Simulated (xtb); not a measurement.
# C2H3BF2O (SMILES CB1OC1(F)F): GFN1-xTB

Aim: the vertical ionisation energy of C2H3BF2O at GFN1-xTB, from 2 runs. 

The results are computed with xtb 6.7.1 later snapshot.

### Step 1. Starting point

C2H3BF2O has 9 atoms, charge 0, and is taken as a singlet. As SMILES, `CB1OC1(F)F`. The coordinates come from a GFN2-xTB relaxation.

Bond lengths: C1–B2 1.551 Å, B2–O3 1.342 Å, B2–C4 1.505 Å, O3–C4 1.406 Å, C4–F5 1.349 Å, C4–F6 1.349 Å, C1–H7 1.087 Å, C1–H8 1.086 Å, C1–H9 1.090 Å. Some angles: C1–B2–O3 142.9°, C1–B2–C4 158.2°, O3–B2–C4 58.9°, B2–O3–C4 66.4°, B2–C4–O3 54.7°, B2–C4–F5 126.1°, B2–C4–F6 126.0°, O3–C4–F5 113.8°, O3–C4–F6 113.7°, F5–C4–F6 107.2°.

### Step 2. Energy and one-electron properties at GFN1-xTB

input.inp

```
$chrg 0
$spin 0
$cube
   step=0.5
$write
   density=true
$end
```

input.xyz

```xyz
9

C     -0.321490    -1.279140     0.675850
B      0.200250     0.016510     0.000850
O      1.310310     0.739370    -0.211620
C      0.148510     1.320520    -0.749640
F      0.184600     1.468280    -2.089570
F     -0.148120     2.526870    -0.223330
H      0.463030    -2.022950     0.784750
H     -1.152590    -1.725020     0.136740
H     -0.684490    -1.044440     1.675970
```

On the command line:

```sh
$ xtb input.xyz -I input.inp --gfn 1 > xtb.out 2> xtb.err
```

Log:

```text
* xtb version 6.7.1
[...]
          :  # basis functions                  30          :
[...]
          :  # electrons                        34          :
[...]
          :  Hamiltonian                  GFN1-xTB          :
[...]
          :  net charge                          0          :
          :  unpaired electrons                  0          :
[...]
   *** convergence criteria satisfied after 9 iterations ***
[...]
         ::                     SUMMARY                     ::
         :::::::::::::::::::::::::::::::::::::::::::::::::::::
         :: total energy             -22.248705728322 Eh    ::
         :: gradient norm              0.042258679259 Eh/a0 ::
         :: HOMO-LUMO gap              5.063451558408 eV    ::
         ::.................................................::
         :: SCC energy               -22.386437342131 Eh    ::
         :: -> electrostatic           0.076664812992 Eh    ::
         :: repulsion energy           0.139800438615 Eh    ::
         :: dispersion energy         -0.002068824806 Eh    ::
         :: halogen bond corr.         0.000000000000 Eh    ::
         :: add. restraining           0.000000000000 Eh    ::
         :: total charge              -0.000000000000 e     ::
         :::::::::::::::::::::::::::::::::::::::::::::::::::::
[...]
        17        2.0000           -0.4525032             -12.3132 (HOMO)
        18                         -0.2664247              -7.2498 (LUMO)
[...]
     #   Z sym  total        # sym  WBO       # sym  WBO       # sym  WBO
 ---------------------------------------------------------------------------
     1   6      3.990 --     2      1.043     8      0.973     7      0.971
                             9      0.954
     2   5      3.219 --     3      1.189     1      1.043     4      0.876
     3   8      2.218 --     2      1.189     4      0.904
     4   6      3.647 --     5      0.916     6      0.915     3      0.904
                             2      0.876
     5   9      1.036 --     4      0.916
     6   9      1.036 --     4      0.915
     7   1      0.997 --     1      0.971
     8   1      1.002 --     1      0.973
     9   1      0.997 --     1      0.954
 ---------------------------------------------------------------------------
[...]
          | TOTAL ENERGY              -22.248705728322 Eh   |
          | GRADIENT NORM               0.042258679259 Eh/α |
          | HOMO-LUMO GAP               5.063451558408 eV   |
           -------------------------------------------------
[...]
```

Standard error:

```text
normal termination of xtb
```

It took 0.3 s on 1 thread of Arm Neoverse V2, shared host.

Atomic charges (e):

```tsv
atom	Mulliken
C1	-0.174
B2	+0.400
O3	-0.427
C4	+0.533
F5	-0.263
F6	-0.263
H7	+0.068
H8	+0.056
H9	+0.071
```

### Step 3. The doublet cation

detailed.inp

```
$cube
   step=0.4
$write
   density=true
   spin density=true
$end
```

input.xyz

```xyz
9

C     -0.32149000    -1.27914000     0.67585000
B      0.20025000     0.01651000     0.00085000
O      1.31031000     0.73937000    -0.21162000
C      0.14851000     1.32052000    -0.74964000
F      0.18460000     1.46828000    -2.08957000
F     -0.14812000     2.52687000    -0.22333000
H      0.46303000    -2.02295000     0.78475000
H     -1.15259000    -1.72502000     0.13674000
H     -0.68449000    -1.04444000     1.67597000
```

On the command line:

```sh
$ xtb input.xyz --input detailed.inp --chrg 1 -u 1 --gfn 1 --parallel 1 > xtb.out 2> xtb.err
```

Log:

```text
* xtb version 6.7.1
[...]
          :  # basis functions                  30          :
[...]
          :  # electrons                        33          :
[...]
          :  Hamiltonian                  GFN1-xTB          :
[...]
          :  net charge                          1          :
          :  unpaired electrons                  1          :
[...]
   *** convergence criteria satisfied after 11 iterations ***
[...]
         ::                     SUMMARY                     ::
         :::::::::::::::::::::::::::::::::::::::::::::::::::::
         :: total energy             -21.659941333272 Eh    ::
         :: gradient norm              0.163748279452 Eh/a0 ::
         :: HOMO-LUMO gap              5.372140382219 eV    ::
         ::.................................................::
         :: SCC energy               -21.797672947081 Eh    ::
         :: -> electrostatic           0.198475907547 Eh    ::
         :: repulsion energy           0.139800438615 Eh    ::
         :: dispersion energy         -0.002068824806 Eh    ::
         :: halogen bond corr.         0.000000000000 Eh    ::
         :: add. restraining           0.000000000000 Eh    ::
         :: total charge               1.000000000008 e     ::
         :::::::::::::::::::::::::::::::::::::::::::::::::::::
[...]
        17        1.0000           -0.7221643             -19.6511 (HOMO)
        18                         -0.5247417             -14.2789 (LUMO)
[...]
     #   Z sym  total        # sym  WBO       # sym  WBO       # sym  WBO
 ---------------------------------------------------------------------------
     1   6      3.971 --     2      1.121     8      0.932     9      0.921
                             7      0.872
     2   5      3.035 --     3      1.157     1      1.121     4      0.581
     3   8      2.316 --     2      1.157     4      0.945
     4   6      3.687 --     5      1.053     6      1.052     3      0.945
                             2      0.581
     5   9      1.261 --     4      1.053
     6   9      1.261 --     4      1.052
     7   1      0.967 --     1      0.872
     8   1      0.980 --     1      0.932
     9   1      0.978 --     1      0.921
 ---------------------------------------------------------------------------
[...]
          | TOTAL ENERGY              -21.659941333272 Eh   |
          | GRADIENT NORM               0.163748279452 Eh/α |
          | HOMO-LUMO GAP               5.372140382219 eV   |
           -------------------------------------------------
[...]
```

Standard error:

```text
normal termination of xtb
```

Run time: 0.7 s. Hardware: 1 thread of Arm Neoverse V2, shared host.

Atomic charges (e):

```tsv
atom	Mulliken
C1	-0.133
B2	+0.551
O3	-0.305
C4	+0.650
F5	-0.102
F6	-0.103
H7	+0.170
H8	+0.132
H9	+0.141
```

### Step 4. Summary of results

Level: GFN1-xTB.

| quantity | value |
| --- | --- |
| singlet C2H3BF2O: total energy | -22.24871 Eh |
| singlet C2H3BF2O: dipole moment | 4.18 D |
| singlet C2H3BF2O: HOMO energy | -12.31 eV |
| singlet C2H3BF2O: LUMO energy | -7.25 eV |
| singlet C2H3BF2O: HOMO–LUMO gap | 5.06 eV |
| singlet C2H3BF2O: dispersion energy | -5.43 kJ/mol |
| doublet cation: total energy | -21.65994 Eh |
| doublet cation: HOMO energy (partly filled) | -19.65 eV |
| doublet cation: LUMO energy | -14.28 eV |
| doublet cation: dispersion energy | -5.43 kJ/mol |
| vertical ionisation energy (to the doublet cation) | 16.021 eV |

What this shows: Removing an electron at fixed nuclei costs 16.02 eV (1546 kJ/mol). No empirical shift is applied, and without it xTB methods put this difference several eV too high. Mulliken charges (singlet C2H3BF2O) run from -0.43 on O3 to +0.53 on C4.
